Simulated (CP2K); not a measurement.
# Ge2SiH8 (SMILES [GeH3][SiH2][GeH3]) at GFN2-xTB

What is the vertical ionisation energy of Ge2SiH8 at GFN2-xTB? 

Program for the calculation: CP2K 2026.2.

2 further runs of the same task are left out: 2 set aside as unsound or not needed.

### 1 The structure to begin with

The species is Ge2SiH8 (11 atoms), meant as a singlet with charge 0. As SMILES, `[GeH3][SiH2][GeH3]`. The coordinates come from a PBE0-D4/def2-TZVP relaxation.

Bond lengths: Ge1–Si2 2.379 Å, Si2–Ge3 2.379 Å, Ge1–H4 1.538 Å, Ge1–H5 1.538 Å, Ge1–H6 1.538 Å, Si2–H7 1.489 Å, Si2–H8 1.489 Å, Ge3–H9 1.538 Å, Ge3–H10 1.538 Å, Ge3–H11 1.538 Å. Some angles: Ge1–Si2–Ge3 110.5°, Ge1–Si2–H7 109.5°, Ge1–Si2–H8 109.5°, Ge3–Si2–H7 109.5°, Ge3–Si2–H8 109.5°, Si2–Ge1–H4 111.3°, Si2–Ge1–H5 110.1°, Si2–Ge1–H6 110.1°, Si2–Ge3–H9 110.1°, Si2–Ge3–H10 110.1°.

### 2 A single-point energy at GFN2-xTB

The input, job.inp:

```
&GLOBAL
  PROJECT_NAME job
  RUN_TYPE ENERGY
  PRINT_LEVEL MEDIUM
&END

&FORCE_EVAL
  METHOD Quickstep
  &DFT
    &QS
      METHOD XTB
      EPS_DEFAULT 1.0E-10
      &XTB
        GFN_TYPE TBLITE
        &TBLITE
          METHOD GFN2
        &END
        CHECK_ATOMIC_CHARGES F
      &END
    &END
    ! cluster boundary conditions
    &POISSON
      PERIODIC NONE
      POISSON_SOLVER ANALYTIC
    &END
    &SCF
      SCF_GUESS ATOMIC
      EPS_SCF 1.0E-07
      MAX_SCF 150
      ADDED_MOS 2
      &DIAGONALIZATION
        ALGORITHM STANDARD
      &END
      &MIXING
        METHOD DIRECT_P_MIXING
        ALPHA 0.4
      &END
    &END
    &PRINT
      &MOMENTS
        PERIODIC F
        REFERENCE COM
        MAX_MOMENT 1
      &END
      &MO ON
        ENERGIES T
        OCCUPATION_NUMBERS T
        NDIGITS 6
        &EACH
          QS_SCF 0
        &END
        ADD_LAST NUMERIC
      &END
      &HIRSHFELD OFF
      &END
    &END
  &END
  &SUBSYS
    &CELL
      ABC 15.3 14.3 13.9
      PERIODIC NONE
    &END
    &COORD
      UNIT bohr
      Ge    -2.4846119     2.5116350    -1.2247315
      Si    -0.7942519    -1.6064562    -0.6011219
      Ge     3.0825213    -1.3906495     1.6637149
      H     -4.9953020     2.4146920    -2.6858677
      H     -0.6069800     4.1449253    -2.7263079
      H     -2.9598780     3.7947590     1.3396268
      H     -0.3588590    -2.8319436    -3.0961273
      H     -2.6374908    -3.1717163     0.8371487
      H      2.6567660    -0.1458869     4.2554743
      H      5.0115537     0.2090037     0.1912403
      H      4.2099319    -4.0358881     2.0858797
    &END
    &TOPOLOGY
      &CENTER_COORDINATES
      &END
    &END
  &END
&END
```

Started as:

```bash
$ OMP_NUM_THREADS=1 cp2k.psmp -i job.inp -o job.out
```

The log of the run:

```text
CP2K| version string:                                       CP2K version 2026.2
[...]
 GLOBAL| Method name                                                        CP2K
[...]
 GLOBAL| Run type                                                         ENERGY
[...]
                             - Atoms:                                         11
[...]
                             - Spherical basis functions:                     35
[...]
 Number of electrons:                                                         20
[...]
  *** SCF run converged in    22 steps ***
[...]
  Fermi energy:                                                -0.24132310209898
[...]
 TB_DIPOLE| Moment [Debye]         -0.34851420      -0.69143901      -0.26173662
 TB_DIPOLE| Derivative [a.u.]       0.00000000       0.00000000       0.00000000
[...]
 ENERGY| Total FORCE_EVAL ( QS ) energy [hartree]             -9.642398370039579
[...]
```

Wall time 0.3 s (1 thread of Arm Neoverse V1, shared host).

### 3 The doublet cation, same level

The input, molecule.inp:

```
&GLOBAL
  PROJECT_NAME molecule
  RUN_TYPE ENERGY
  PRINT_LEVEL MEDIUM
&END GLOBAL
&FORCE_EVAL
  METHOD QS
  &DFT
    CHARGE 1
    MULTIPLICITY 2
    SPIN_POLARIZED T
    ! Quickstep
    &QS
      METHOD XTB
      EPS_DEFAULT 1.0E-10
      &XTB
        GFN_TYPE TBLITE
        &TBLITE
          METHOD GFN2
        &END TBLITE
        CHECK_ATOMIC_CHARGES F
      &END XTB
    &END QS
    ! cluster boundary conditions
    &POISSON
      PERIODIC NONE
      POISSON_SOLVER ANALYTIC
    &END POISSON
    &SCF
      SCF_GUESS ATOMIC
      EPS_SCF 1.0E-07
      MAX_SCF 150
      ADDED_MOS 4
      &DIAGONALIZATION
        ALGORITHM STANDARD
      &END DIAGONALIZATION
      &MIXING
        METHOD DIRECT_P_MIXING
        ALPHA 0.4
      &END MIXING
      &SMEAR ON
        METHOD FERMI_DIRAC
        ELECTRONIC_TEMPERATURE [K] 300
        FIXED_MAGNETIC_MOMENT 1.0
      &END SMEAR
    &END SCF
    &PRINT
      &MOMENTS
        PERIODIC F
        REFERENCE COM
        MAX_MOMENT 1
      &END MOMENTS
      &MO ON
        ENERGIES T
        OCCUPATION_NUMBERS T
        NDIGITS 6
        &EACH
          QS_SCF 0
        &END EACH
        ADD_LAST NUMERIC
      &END MO
      &HIRSHFELD OFF
      &END HIRSHFELD
    &END PRINT
  &END DFT
  ! atoms, cell and kinds
  &SUBSYS
    &CELL
      ABC 15.3 14.3 13.9
      PERIODIC NONE
    &END CELL
    &COORD
      UNIT bohr
      Ge    -2.4846119     2.5116350    -1.2247315
      Si    -0.7942519    -1.6064562    -0.6011219
      Ge     3.0825213    -1.3906495     1.6637149
      H     -4.9953020     2.4146920    -2.6858677
      H     -0.6069800     4.1449253    -2.7263079
      H     -2.9598780     3.7947590     1.3396268
      H     -0.3588590    -2.8319436    -3.0961273
      H     -2.6374908    -3.1717163     0.8371487
      H      2.6567660    -0.1458869     4.2554743
      H      5.0115537     0.2090037     0.1912403
      H      4.2099319    -4.0358881     2.0858797
    &END COORD
    &TOPOLOGY
      &CENTER_COORDINATES
      &END CENTER_COORDINATES
    &END TOPOLOGY
  &END SUBSYS
&END FORCE_EVAL
```

Started as:

```bash
$ OMP_NUM_THREADS=1 cp2k.psmp molecule.inp > molecule.out
```

The log of the run:

```text
CP2K| version string:                                       CP2K version 2026.2
[...]
 GLOBAL| Method name                                                        CP2K
[...]
 GLOBAL| Run type                                                         ENERGY
[...]
                             - Atoms:                                         11
[...]
                             - Spherical basis functions:                     35
[...]
 Number of electrons:                                                         10
[...]
  *** SCF run converged in    32 steps ***
[...]
  Fermi energy:                                                -0.51070034948789
[...]
 TB_DIPOLE| Moment [Debye]         -0.74899600      -1.48476879      -0.56225824
 TB_DIPOLE| Derivative [a.u.]       0.00000000       0.00000000       0.00000000
[...]
 ENERGY| Total FORCE_EVAL ( QS ) energy [hartree]             -9.175132486173601
[...]
```

Run time: 0.38 s. Hardware: 1 thread of Arm Neoverse V1, shared host.

### 4 What came out

Level: GFN2-xTB.

| quantity | value |
| --- | --- |
| singlet Ge2SiH8: total energy | -9.64240 Eh |
| singlet Ge2SiH8: dipole moment (from atomic charges alone) | 0.82 D |
| singlet Ge2SiH8: HOMO energy | -10.19 eV |
| singlet Ge2SiH8: LUMO energy | -5.67 eV |
| singlet Ge2SiH8: HOMO–LUMO gap | 4.52 eV |
| singlet Ge2SiH8: dispersion energy | -18.15 kJ/mol |
| doublet cation: total energy | -9.17513 Eh |
| doublet cation: HOMO energy (highest over α and β) | -15.47 eV |
| doublet cation: LUMO energy (lowest over α and β) | -15.25 eV |
| doublet cation: dispersion energy | -14.22 kJ/mol |
| vertical ionisation energy (to the doublet cation) | 12.715 eV |

In words: The vertical ionisation energy comes to 12.71 eV (1227 kJ/mol). No empirical shift is applied, and without it xTB methods put this difference several eV too high. The dipole (singlet Ge2SiH8) comes from point charges on the atoms alone, without atomic dipoles, so it is partial.
